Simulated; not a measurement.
# Si2B3: one candidate structure, part 2 of 2

Aim: relax Si2B3 from this start, A-type sesquioxide type (P-3m1, No. 164), and see where it ends.

DFT r2SCAN, scalar-relativistic, plane waves, PAW. The steps go on from the part before.

### Step 4. Relaxing cell and atoms

Contents of input.yaml:

```yaml
crystal:
  lattice:
    - [3.0580911143, 0.0, 0.0]
    - [-1.5290455572, 2.6483845921, 0.0]
    - [0.0, 0.0, 5.7268599643]
  atoms:
    - { symbol: Si, position: [0.3333333333, 0.6666666667, 0.1902448772] }
    - { symbol: Si, position: [0.6666666667, 0.3333333333, 0.8097551228] }
    - { symbol: B, position: [0.0, 0.0, 0.0] }
    - { symbol: B, position: [0.3333333333, 0.6666666667, 0.5313225956] }
    - { symbol: B, position: [0.6666666667, 0.3333333333, 0.4686774044] }
basis:
  ecutwfc: 500
kpoints:
  mp_grid: { grid: [12, 12, 8] }
hamiltonian:
  xc: r2scan
scf:
  occupations: { method: gaussian, width: 0.1 }
output:
  forces: true
  stress: true
  eigenvalues: true
relax:
  adjacent_minimum: "off"
  f_tol: 0.01
  max_steps: 80
  cell: { stress_tol: 0.05 }
```

Run with:

```sh
$ dft run input.yaml --threads 1 --pin off --max-ram 2560MiB --backend cpu --events-out ev --progress --plain --runs-dir out
```

Log:

```text
Warning: RAYON_NUM_THREADS=1 ignored (pool sized by the plan → 1); use --threads N
Engine: dft, x86_64-unknown-linux-gnu
Pseudopotentials: kind: paw
Pseudopotential: Si, paw, valence charge 4, recommended cutoff 500 eV (meta_gga), Si.paw
Pseudopotential: B, paw, valence charge 3, recommended cutoff 500 eV (meta_gga), B.paw
Functional definition: r2SCAN
  parameter k0 = 0.174
  parameter k1 = 0.065
  parameter a1 = 4.9479
  exchange = r2scan_x(k0 = k0, k1 = k1, a1 = a1)
  correlation = r2scan_c
Crystal: 5 atoms, lattice volume = 46.382 Å³
Basis set: ecut = 500 eV, 1185 PW (Γ), exchange–correlation on 96×96×180 points (64 copies of the dense FFT grid, shifted against one another)
Bands: 14, of which v1, the nominal top of the filled ones, is band 9 counted from 1 (8 counted from 0)
Symmetry: 12 space group operations
Space group: P-3m1 (ITA 164), of the structure as read, at distance tolerance 3.6e-5 Å
k-points: 131 of 1152
Non-local potential: Si, projectors of the file, l = 0: 2, l = 1: 2, l = 2: 2
Non-local potential: B, projectors of the file, l = 0: 2, l = 1: 2, l = 2: 1
PAW form: soft (Blöchl's): semilocal exchange-correlation on the pseudo side does not see the compensation charge
PAW frozen core: Si, regenerated for the run's functional (the file was generated under x = pbe(κ = 0.804, μ = 0.2195149727645171), c = pbe(β = 0.06672455060314922))
PAW frozen core: B, regenerated for the run's functional (the file was generated under x = pbe(κ = 0.804, μ = 0.2195149727645171), c = pbe(β = 0.06672455060314922))
PAW one-centre angular grid: Si, 302 points (default); XC on 160 Gauss nodes
PAW one-centre angular grid: B, 302 points (default); XC on 160 Gauss nodes
Initial density: superposition of atomic densities (neutral atoms: chi_scale 0, normalization atom), corrected by the library's trained network
Initial wavefunctions: pseudopotential atomic-orbital guess
Functional: x = r2scan, c = r2scan; τ floored in thin density (d = 2e-4 eV/Å³)
SCF iter   1: F=—  HF=-1745.935719 eV  |F-HF|=—  |Δ(HF+E_count)|=         —  Δρ=7.11e-3  dr2=2.04e-2  dr2_τ=4.23e-1  ethr=1.77e-3  ⟨swp⟩=5.7  Hψ=12068  notcnv=0
preconditioner: auto → none  [metal: Δε(μ)=0.004 eV  Ē_g=11.456 eV  σ=0.100 eV  W_gap=0.02  n_scr=4 (ndim 8)  ℏωp=22.5 eV  f_vac=0.000  D(μ)=1.41/eV (n_scr^D=4)  sad-step TF]
SCF iter   2: F=—  HF=-1746.066698 eV  |F-HF|=—  |Δ(HF+E_count)|=   1.31e-1  Δρ=5.49e-3  dr2=1.07e-2  dr2_τ=5.20e-5  ethr=1.20e-4  ⟨swp⟩=2.0  Hψ=4568  notcnv=0  defer=148
SCF iter   3: F=—  HF=-1746.067044 eV  |F-HF|=—  |Δ(HF+E_count)|=   3.46e-4  Δρ=8.98e-4  dr2=4.20e-4  dr2_τ=3.19e-5  ethr=6.29e-5  ⟨swp⟩=2.6  Hψ=2814  notcnv=0  defer=148
SCF iter   4: F=—  HF=-1746.067098 eV  |F-HF|=—  |Δ(HF+E_count)|=   5.39e-5  Δρ=6.66e-4  dr2=3.01e-4  dr2_τ=4.67e-6  ethr=2.47e-6  ⟨swp⟩=2.3  Hψ=2574  notcnv=0  defer=148
SCF iter   5: F=—  HF=-1746.067083 eV  |F-HF|=—  |Δ(HF+E_count)|=   1.45e-5  Δρ=4.09e-4  dr2=5.81e-5  dr2_τ=1.35e-6  ethr=1.77e-6  ⟨swp⟩=2.0  Hψ=2253  notcnv=0  defer=148
SCF iter   6: F=—  HF=-1746.067099 eV  |F-HF|=—  |Δ(HF+E_count)|=   1.60e-5  Δρ=1.61e-4  dr2=9.78e-6  dr2_τ=1.61e-7  ethr=3.42e-7  ⟨swp⟩=2.0  Hψ=2764  notcnv=0  defer=148
SCF iter   7: F=—  HF=-1746.067101 eV  |F-HF|=—  |Δ(HF+E_count)|=   1.74e-6  Δρ=6.00e-5  dr2=1.18e-6  dr2_τ=8.98e-9  ethr=5.75e-8  ⟨swp⟩=2.0  Hψ=2726  notcnv=0  defer=148
SCF iter   8: F=—  HF=-1746.067101 eV  |F-HF|=—  |Δ(HF+E_count)|=   3.46e-7  Δρ=2.16e-5  dr2=1.40e-7  dr2_τ=1.37e-9  ethr=6.95e-9  ⟨swp⟩=2.0  Hψ=2717  notcnv=0  defer=148
SCF iter   9: F=-1746.067101 eV  HF=-1746.067101 eV  |F-HF|=1.55e-9  |Δ(HF+E_count)|=   6.44e-8  Δρ=3.50e-6  dr2=3.38e-9  dr2_τ=3.75e-11  ethr=5.88e-10  ⟨swp⟩=9.0  Hψ=8948  notcnv=0
SCF 1 converged in 9 iterations: F = -1746.067101 eV  dr2 = 3.38e-9
relax step   1: F+E_penalty+E_count = -1746.06710120 eV  Δ(F+E_penalty+E_count) = +0.000e0 eV  max|allowed force component| = 1.125e-1 eV/Å  Δτ_max = 0.0000 Å  P = -0.277 GPa  Ω = 46.382 Å³  (9 SCF iters, dr2 threshold 1.00e-7 eV, accepted)
Crystal: 5 atoms, lattice volume = 46.362 Å³
Initial density: handed on by an earlier stage of this run
Initial wavefunctions: those handed on with the density
iter 1 solved again at ethr=1.28e-6 eV; its pass at ethr=3.10e-3 eV (dr2=2.18e-4 eV) is discarded
SCF iter   1: F=—  HF=-1746.067865 eV  |F-HF|=—  |Δ(HF+E_count)|=         —  Δρ=5.72e-4  dr2=2.05e-4  dr2_τ=2.01e-5  ethr=1.28e-6  ⟨swp⟩=2.6  Hψ=11723  notcnv=0
preconditioner: auto → none  [metal: Δε(μ)=0.026 eV  Ē_g=11.455 eV  σ=0.100 eV  W_gap=0.14  n_scr=4 (ndim 8)  ℏωp=22.5 eV  f_vac=0.000  D(μ)=1.38/eV (n_scr^D=4)]
SCF iter   2: F=—  HF=-1746.067876 eV  |F-HF|=—  |Δ(HF+E_count)|=   1.11e-5  Δρ=2.36e-4  dr2=1.13e-4  dr2_τ=3.12e-6  ethr=1.21e-6  ⟨swp⟩=2.2  Hψ=2609  notcnv=0
SCF iter   3: F=—  HF=-1746.067855 eV  |F-HF|=—  |Δ(HF+E_count)|=   2.06e-5  Δρ=1.67e-4  dr2=1.62e-5  dr2_τ=3.63e-7  ethr=6.63e-7  ⟨swp⟩=2.0  Hψ=2356  notcnv=0
SCF iter   4: F=—  HF=-1746.067855 eV  |F-HF|=—  |Δ(HF+E_count)|=   5.53e-7  Δρ=6.20e-5  dr2=1.37e-6  dr2_τ=1.69e-8  ethr=9.52e-8  ⟨swp⟩=2.3  Hψ=2459  notcnv=0
SCF iter   5: F=-1746.067855 eV  HF=-1746.067855 eV  |F-HF|=3.01e-8  |Δ(HF+E_count)|=   3.28e-7  Δρ=1.26e-5  dr2=3.82e-8  dr2_τ=5.10e-10  ethr=2.94e-9  ⟨swp⟩=5.8  Hψ=8890  notcnv=0
SCF 2 converged in 5 iterations: F = -1746.067855 eV  dr2 = 3.82e-8
relax step   2: F+E_penalty+E_count = -1746.06785508 eV  Δ(F+E_penalty+E_count) = -7.539e-4 eV  max|allowed force component| = 6.247e-2 eV/Å  Δτ_max = 0.0037 Å  P = -0.202 GPa  Ω = 46.362 Å³  energy of the carried Pulay correction = +1.718e-6 eV  (5 SCF iters, dr2 threshold 5.00e-7 eV, accepted)
Crystal: 5 atoms, lattice volume = 46.337 Å³
iter 1 solved again at ethr=9.48e-7 eV; its pass at ethr=3.10e-3 eV (dr2=1.61e-4 eV) is discarded
SCF iter   1: F=—  HF=-1746.068086 eV  |F-HF|=—  |Δ(HF+E_count)|=         —  Δρ=5.52e-4  dr2=1.56e-4  dr2_τ=1.96e-5  ethr=9.48e-7  ⟨swp⟩=2.5  Hψ=11658  notcnv=0
preconditioner: auto → none  [metal: Δε(μ)=0.022 eV  Ē_g=11.459 eV  σ=0.100 eV  W_gap=0.12  n_scr=4 (ndim 8)  ℏωp=22.5 eV  f_vac=0.000  D(μ)=1.38/eV (n_scr^D=4)]
SCF iter   2: F=—  HF=-1746.068081 eV  |F-HF|=—  |Δ(HF+E_count)|=   4.90e-6  Δρ=1.85e-4  dr2=2.55e-5  dr2_τ=1.08e-6  ethr=9.15e-7  ⟨swp⟩=2.4  Hψ=2800  notcnv=0
SCF iter   3: F=—  HF=-1746.068083 eV  |F-HF|=—  |Δ(HF+E_count)|=   1.43e-6  Δρ=1.48e-4  dr2=2.04e-5  dr2_τ=4.72e-7  ethr=1.50e-7  ⟨swp⟩=2.0  Hψ=2439  notcnv=0
SCF iter   4: F=—  HF=-1746.068080 eV  |F-HF|=—  |Δ(HF+E_count)|=   3.05e-6  Δρ=5.84e-5  dr2=9.38e-7  dr2_τ=1.52e-8  ethr=1.20e-7  ⟨swp⟩=2.1  Hψ=2303  notcnv=0
SCF iter   5: F=-1746.068080 eV  HF=-1746.068080 eV  |F-HF|=1.10e-8  |Δ(HF+E_count)|=   3.55e-7  Δρ=7.37e-6  dr2=1.27e-8  dr2_τ=1.56e-10  ethr=1.43e-9  ⟨swp⟩=5.8  Hψ=8874  notcnv=0
SCF 3 converged in 5 iterations: F = -1746.068080 eV  dr2 = 1.27e-8
relax step   3: F+E_penalty+E_count = -1746.06807991 eV  Δ(F+E_penalty+E_count) = -2.248e-4 eV  max|allowed force component| = 3.820e-2 eV/Å  Δτ_max = 0.0036 Å  P = -0.065 GPa  Ω = 46.337 Å³  energy of the carried Pulay correction = +3.899e-6 eV  (5 SCF iters, dr2 threshold 2.44e-7 eV, accepted)
Crystal: 5 atoms, lattice volume = 46.338 Å³
iter 1 solved again at ethr=1.01e-7 eV; its pass at ethr=3.10e-3 eV (dr2=1.71e-5 eV) is discarded
SCF iter   1: F=—  HF=-1746.068153 eV  |F-HF|=—  |Δ(HF+E_count)|=         —  Δρ=1.70e-4  dr2=1.72e-5  dr2_τ=5.37e-6  ethr=1.01e-7  ⟨swp⟩=2.0  Hψ=11237  notcnv=0
preconditioner: auto → none  [metal: Δε(μ)=0.028 eV  Ē_g=11.459 eV  σ=0.100 eV  W_gap=0.16  n_scr=4 (ndim 8)  ℏωp=22.5 eV  f_vac=0.000  D(μ)=1.39/eV (n_scr^D=4)]
SCF iter   2: F=—  HF=-1746.068150 eV  |F-HF|=—  |Δ(HF+E_count)|=   3.07e-6  Δρ=7.25e-5  dr2=5.25e-6  dr2_τ=7.91e-8  ethr=1.01e-7  ⟨swp⟩=2.2  Hψ=2428  notcnv=0
SCF iter   3: F=—  HF=-1746.068149 eV  |F-HF|=—  |Δ(HF+E_count)|=   2.73e-7  Δρ=4.61e-5  dr2=3.69e-6  dr2_τ=8.84e-8  ethr=3.09e-8  ⟨swp⟩=2.1  Hψ=2481  notcnv=0
SCF iter   4: F=-1746.068149 eV  HF=-1746.068149 eV  |F-HF|=1.56e-8  |Δ(HF+E_count)|=   7.74e-7  Δρ=9.21e-6  dr2=1.76e-8  dr2_τ=1.11e-9  ethr=7.89e-10  ⟨swp⟩=4.6  Hψ=9172  notcnv=0
SCF 4 converged in 4 iterations: F = -1746.068149 eV  dr2 = 1.76e-8
relax step   4: F+E_penalty+E_count = -1746.06814867 eV  Δ(F+E_penalty+E_count) = -6.875e-5 eV  max|allowed force component| = 1.686e-2 eV/Å  Δτ_max = 0.0012 Å  P = +0.012 GPa  Ω = 46.338 Å³  energy of the carried Pulay correction = +3.776e-6 eV  (4 SCF iters, dr2 threshold 1.34e-7 eV, accepted)
Crystal: 5 atoms, lattice volume = 46.360 Å³
iter 1 solved again at ethr=1.41e-7 eV; its pass at ethr=3.10e-3 eV (dr2=2.40e-5 eV) is discarded
SCF iter   1: F=—  HF=-1746.068184 eV  |F-HF|=—  |Δ(HF+E_count)|=         —  Δρ=1.93e-4  dr2=2.38e-5  dr2_τ=9.62e-6  ethr=1.41e-7  ⟨swp⟩=2.2  Hψ=11482  notcnv=0
preconditioner: auto → none  [metal: Δε(μ)=0.026 eV  Ē_g=11.456 eV  σ=0.100 eV  W_gap=0.15  n_scr=4 (ndim 8)  ℏωp=22.5 eV  f_vac=0.000  D(μ)=1.39/eV (n_scr^D=4)]
SCF iter   2: F=—  HF=-1746.068185 eV  |F-HF|=—  |Δ(HF+E_count)|=   4.71e-7  Δρ=1.00e-4  dr2=1.04e-5  dr2_τ=1.92e-7  ethr=1.40e-7  ⟨swp⟩=2.2  Hψ=2493  notcnv=0
SCF iter   3: F=—  HF=-1746.068183 eV  |F-HF|=—  |Δ(HF+E_count)|=   1.46e-6  Δρ=5.48e-5  dr2=3.68e-6  dr2_τ=9.34e-8  ethr=6.11e-8  ⟨swp⟩=2.0  Hψ=2406  notcnv=0
SCF iter   4: F=—  HF=-1746.068183 eV  |F-HF|=—  |Δ(HF+E_count)|=   6.01e-7  Δρ=1.76e-5  dr2=1.60e-7  dr2_τ=2.21e-9  ethr=2.16e-8  ⟨swp⟩=2.2  Hψ=2295  notcnv=0
SCF iter   5: F=-1746.068183 eV  HF=-1746.068183 eV  |F-HF|=2.99e-9  |Δ(HF+E_count)|=   2.58e-8  Δρ=4.54e-6  dr2=5.17e-9  dr2_τ=2.22e-10  ethr=1.04e-10  ⟨swp⟩=3.6  Hψ=8127  notcnv=0
SCF 5 converged in 5 iterations: F = -1746.068183 eV  dr2 = 5.17e-9
relax step   5: F+E_penalty+E_count = -1746.06818270 eV  Δ(F+E_penalty+E_count) = -3.403e-5 eV  max|allowed force component| = 3.411e-3 eV/Å  Δτ_max = 0.0017 Å  P = +0.038 GPa  Ω = 46.360 Å³  energy of the carried Pulay correction = +1.920e-6 eV  (5 SCF iters, dr2 threshold 1.78e-8 eV, accepted)
Crystal: 5 atoms, lattice volume = 46.381 Å³
iter 1 solved again at ethr=2.66e-8 eV; its pass at ethr=3.10e-3 eV (dr2=4.52e-6 eV) is discarded
SCF iter   1: F=—  HF=-1746.068185 eV  |F-HF|=—  |Δ(HF+E_count)|=         —  Δρ=9.16e-5  dr2=4.38e-6  dr2_τ=2.19e-6  ethr=2.66e-8  ⟨swp⟩=2.5  Hψ=11996  notcnv=0
preconditioner: auto → none  [metal: Δε(μ)=0.022 eV  Ē_g=11.452 eV  σ=0.100 eV  W_gap=0.12  n_scr=4 (ndim 8)  ℏωp=22.5 eV  f_vac=0.000  D(μ)=1.40/eV (n_scr^D=4)]
SCF iter   2: F=—  HF=-1746.068187 eV  |F-HF|=—  |Δ(HF+E_count)|=   1.81e-6  Δρ=5.13e-5  dr2=1.79e-6  dr2_τ=3.32e-8  ethr=2.58e-8  ⟨swp⟩=2.4  Hψ=2645  notcnv=0
SCF iter   3: F=—  HF=-1746.068187 eV  |F-HF|=—  |Δ(HF+E_count)|=   5.35e-8  Δρ=2.75e-5  dr2=1.25e-6  dr2_τ=2.59e-8  ethr=1.05e-8  ⟨swp⟩=2.0  Hψ=2434  notcnv=0
SCF iter   4: F=-1746.068187 eV  HF=-1746.068187 eV  |F-HF|=4.04e-9  |Δ(HF+E_count)|=   2.29e-7  Δρ=6.33e-6  dr2=9.68e-9  dr2_τ=1.69e-10  ethr=9.79e-11  ⟨swp⟩=4.4  Hψ=8396  notcnv=0
SCF 6 converged in 4 iterations: F = -1746.068187 eV  dr2 = 9.68e-9
relax step   6: F+E_penalty+E_count = -1746.06818693 eV  Δ(F+E_penalty+E_count) = -4.230e-6 eV  max|allowed force component| = 6.228e-4 eV/Å  Δτ_max = 0.0008 Å  P = +0.003 GPa  Ω = 46.381 Å³  energy of the carried Pulay correction = +7.461e-8 eV  (4 SCF iters, dr2 threshold 1.66e-8 eV, accepted)
Initial wavefunctions: pseudopotential atomic-orbital guess (no wavefunctions were taken with the density)
iter 1 solved again at ethr=7.80e-8 eV; its pass at ethr=3.10e-3 eV (dr2=1.33e-5 eV) is discarded
SCF iter   1: F=—  HF=-1746.068185 eV  |F-HF|=—  |Δ(HF+E_count)|=         —  Δρ=6.46e-6  dr2=9.60e-9  dr2_τ=3.77e-10  ethr=7.80e-8  ⟨swp⟩=3.2  Hψ=17214  notcnv=0
SCF iter   2: F=—  HF=-1746.068186 eV  |F-HF|=—  |Δ(HF+E_count)|=   1.06e-6  Δρ=3.23e-6  dr2=2.49e-9  dr2_τ=7.66e-11  ethr=5.65e-11  ⟨swp⟩=2.3  Hψ=3031  notcnv=0
SCF iter   3: F=—  HF=-1746.068186 eV  |F-HF|=—  |Δ(HF+E_count)|=   4.36e-9  Δρ=1.66e-6  dr2=5.06e-9  dr2_τ=8.98e-11  ethr=1.46e-11  ⟨swp⟩=2.4  Hψ=2858  notcnv=0
SCF iter   4: F=-1746.068186 eV  HF=-1746.068186 eV  |F-HF|=2.64e-11  |Δ(HF+E_count)|=  9.02e-10  Δρ=3.68e-7  dr2=4.62e-11  dr2_τ=8.18e-13  ethr=1.00e-12  ⟨swp⟩=4.6  Hψ=8780  notcnv=0
SCF 7 converged in 4 iterations: F = -1746.068186 eV  dr2 = 4.62e-11
relax step   7: F+E_penalty+E_count = -1746.06818571 eV  Δ(F+E_penalty+E_count) = +1.212e-6 eV  max|allowed force component| = 6.318e-4 eV/Å  Δτ_max = 0.0000 Å  P = +0.003 GPa  Ω = 46.381 Å³  stress off target by 1.08e-2 GPa  SCF on the basis re-selected at this cell (its energy is not comparable with the rows above)  (4 SCF iters)
basis re-selected at this cell: Δ(F+E_penalty+E_count) = +1.212e-6 eV, ΔP = +0.000 GPa vs the last step (what re-selecting the basis moved, of the pressure what is left beyond the Pulay correction that the steps carried, after the strain that the cell walked since its last selection, with what the two solves' SCF thresholds leave and, on support functions, any second-order correction that the steps lacked; it is no measure of the basis error at this ecutwfc). This SCF's stress stands 1.08e-2 GPa from its target on what of the cell is left free (relax.cell.stress_tol is 5.00e-2 GPa) and its largest allowed force component is 6.32e-4 eV/Å (relax.f_tol is 1.00e-2 eV/Å): within both
SCF converged after 4 iterations
Free energy (F): -1746.068186 eV
Harris-Foulkes:  -1746.068186 eV  (|F-HF|=2.64e-11)
Internal energy: -1746.061194 eV  (E = F + TS)
E sigma→0 (E₀):  -1746.064690 eV
Entropy (-TS):   -0.006992 eV (-1.398 meV/atom)
Fermi energy:    11.278571 eV
--- Per-component energies (eV) ---
  E_band       = 77.257682
  E_kinetic    = 238.118367
  E_local      = -46.020872  (includes V_loc(G=0)·N_el)
  E_nonlocal   = 79.898905
  E_hartree    = 18.778789
  E_xc         = -200.974062
  E_vxc        = -229.420383  (∫ρ·V_xc dr)
  E_paw        = -1278.833998  (= ΣΔE_a)
  E_vpaw       = -13.198375  (= ΣTr[D̂ρ^β])
  E_aug_tail   = 0.000004  (compensation charges beyond the density's cutoff)
  E_vtau       = 10.322449  (kinetic-family band-sum trace: ∫τ·v_τ [+ j·A + Jᵃ·Aᵃ] dr)
  E_ewald      = -556.820136
  E_core_change = -0.208192  (= ΣΔE_core)
  E_smearing   = -0.006992  (= −TS)
  E_closure    = 0.000000  (closes the sum)
  Σ components = -1746.068186   (vs F -1746.068186, Δ=0.00e0)
--- Forces (eV/Å), atoms counted from 1 ---
  atom   1  Si    -0.00000000    -0.00000000    -0.00063182
  atom   2  Si     0.00000000     0.00000000     0.00063182
  atom   3  B      0.00000000    -0.00000000     0.00000000
  atom   4  B     -0.00000000    -0.00000000     0.00011038
  atom   5  B     -0.00000000     0.00000000    -0.00011038
  max |Σ_I F_I| component: 1.11e-16 eV/Å
--- Stress (GPa, compression-positive) ---
       -0.000226      -0.000000      -0.000000
       -0.000000      -0.000226       0.000000
       -0.000000       0.000000       0.010821
  P = ⅓ Tr σ = 0.0035 GPa (0.035 kbar)
--- Band table (eV; the first three rows and the last of 131) ---
  k-point 0: bands = ["-5.3069", "-1.4812", "-0.5784", "8.9579", "10.4731", "10.4731", "11.5514", "11.5514", "13.4661", "16.3003", "16.3003", "17.4676", "17.9449", "17.9449"]
  k-point 1: bands = ["-5.2429", "-2.0933", "0.1531", "8.3366", "10.4829", "10.4829", "11.5644", "11.5644", "14.0944", "16.0987", "16.0987", "17.4619", "17.7939", "17.7939"]
  k-point 2: bands = ["-5.0531", "-2.8883", "1.3041", "7.0367", "10.5068", "10.5068", "11.5967", "11.5967", "15.3635", "15.7208", "15.7208", "17.4411", "17.4919", "17.4919"]
  k-point 130: bands = ["1.1820", "1.1820", "2.1124", "2.3885", "2.3885", "3.9188", "8.8272", "8.8272", "9.1703", "12.5289", "12.5289", "14.6716", "20.9772", "20.9772"]
--- Relaxed structure (6 steps of the walk, 6 accepted, 1 SCFs on fresh bases) ---
  F+E_penalty+E_count = -1746.06818571 eV   max|allowed force component| = 6.318e-4 eV/Å   (the final SCF, on the basis selected at the relaxed cell)
  cell:  # Å, volume = 46.3810 Å³
    - [3.060572185472178, 2.8890896475626675e-11, 4.684426096815485e-20]
    - [-1.5302860927611093, 2.6505332627205194, 4.684426097121375e-20]
    - [8.772482985724141e-20, 1.5194386240799632e-19, 5.717472754334963]
  atoms:
    - { symbol: Si, position: [0.33333333333333326, 0.6666666666666666, 0.18878016754335225] }
    - { symbol: Si, position: [0.6666666666666665, 0.33333333333333326, 0.8112198324566479] }
    - { symbol: B, position: [5.821999676740322e-36, 3.6966473499587756e-35, 4.922288419893068e-20] }
    - { symbol: B, position: [0.33333333333333326, 0.6666666666666666, 0.5305395914857705] }
    - { symbol: B, position: [0.6666666666666665, 0.33333333333333326, 0.4694604085142297] }
```

It took 2.1 min on 1 thread of Intel Xeon Platinum 8259CL at 2.50GHz (Skylake/Cascade Lake), shared host; peak memory 0.54 GiB.

The steps of the relaxation:

```csv
step,E - E(step 1) (eV/cell),largest force component (eV/Å),pressure (GPa),volume (Å³)
1,0.0000,0.1125,-0.28,46.38
2,-0.0008,0.0625,-0.20,46.36
3,-0.0010,0.0382,-0.06,46.34
4,-0.0010,0.0169,0.01,46.34
5,-0.0011,0.0034,0.04,46.36
6,-0.0011,0.0006,0.00,46.38
7,-0.0011,0.0006,0.00,46.38
```

Step 1 is the start. Step 7 repeats the geometry before it on a plane-wave basis chosen anew for that cell, so its energy need not be comparable with the rows above.

|  | before | after | change |
| --- | --- | --- | --- |
| a (Å) | 3.058 | 3.061 | +0.1 % |
| b (Å) | 3.058 | 3.061 | +0.1 % |
| c (Å) | 5.727 | 5.717 | -0.2 % |
| volume (Å³/atom) | 9.28 | 9.28 | 0.0 % |
| shortest distance (Å) | 1.802 | 1.801 | 0.0 % |
| space group (0.01 Å) | P-3m1 | P-3m1 | same |

The run keeps the 12 symmetry operations of the start, so it could not have lowered the symmetry.

### Step 5. The same system, input altered

Contents of input.yaml:

```yaml
crystal:
  lattice:
    - [3.0605721855, 0.0, 0.0]
    - [-1.5302860928, 2.6505332627, 0.0]
    - [0.0, 0.0, 5.7174727543]
  atoms:
    - { symbol: Si, position: [0.3333333333, 0.6666666667, 0.1887801675] }
    - { symbol: Si, position: [0.6666666667, 0.3333333333, 0.8112198325] }
    - { symbol: B, position: [0.0, 0.0, 0.0] }
    - { symbol: B, position: [0.3333333333, 0.6666666667, 0.5305395915] }
    - { symbol: B, position: [0.6666666667, 0.3333333333, 0.4694604085] }
basis:
  ecutwfc: 500
kpoints:
  mp_grid: { grid: [12, 12, 8] }
hamiltonian:
  xc: r2scan
  hubbard: { sites: [{ species: Si, l: f, u_eff: 30.0 }] }
scf:
  occupations: { method: gaussian, width: 0.1 }
  max_iter: 75
output:
  forces: true
  eigenvalues: true
  stress: true
```

Run with:

```sh
$ dft run input.yaml --threads 1 --pin off --max-ram 2560MiB --backend cpu --events-out ev --progress --plain --runs-dir out
```

Log:

```text
Error: inconsistent input (hamiltonian.hubbard.sites[].l, hamiltonian.hubbard.sites[].shell): the file of Si doesn't list 4f, and it can't be added: PBE doesn't bind the shell 4f of the free atom, whose level lies at +1.08 eV. Type an atom or ion with it (hamiltonian.pseudopotentials.projection_atoms), take another file or name another shell
```

Wall time 0.36 s (1 thread of Intel Xeon Platinum 8259CL at 2.50GHz (Skylake/Cascade Lake), shared host); peak memory 0.098 GiB.

### Step 6. Diagnosis

The run ended at the input check. Its message: «inconsistent input (hamiltonian.hubbard.sites[].l, hamiltonian.hubbard.sites[].shell): the file of Si doesn't list 4f, and it can't be added: PBE doesn't bind the shell 4f of the free atom, whose level lies at +1.08 eV ...»

Look at the input: hamiltonian.hubbard.sites is [{species: Si, l: f, u_eff: 30.0}]. The Hubbard term names a species or shell that the system's potentials don't have.

Fix: delete hamiltonian.hubbard.sites.

### Step 7. Results

The summary covers parts 1 to 2. Changes of volume or cell count from the first structure of part 1.

Formation energies count from the elements, computed with the same settings in runs not shown here.

| quantity | value |
| --- | --- |
| cell | a = 3.061 Å, b = 3.061 Å, c = 5.717 Å, α = 90.00°, β = 90.00°, γ = 120.00° |
| space group | P-3m1 (No. 164) |
| volume | 9.28 Å³/atom |
| gap on the mesh | none (metal) |
| formation energy from the elements | +0.346 eV/atom |

**Reading.** The space group stayed P-3m1, and from the first guess the volume went from 9.62 to 9.28 Å³/atom. The formation energy of +0.35 eV/atom is positive, so the elements lie lower than this structure; another structure of the compound can lie lower.
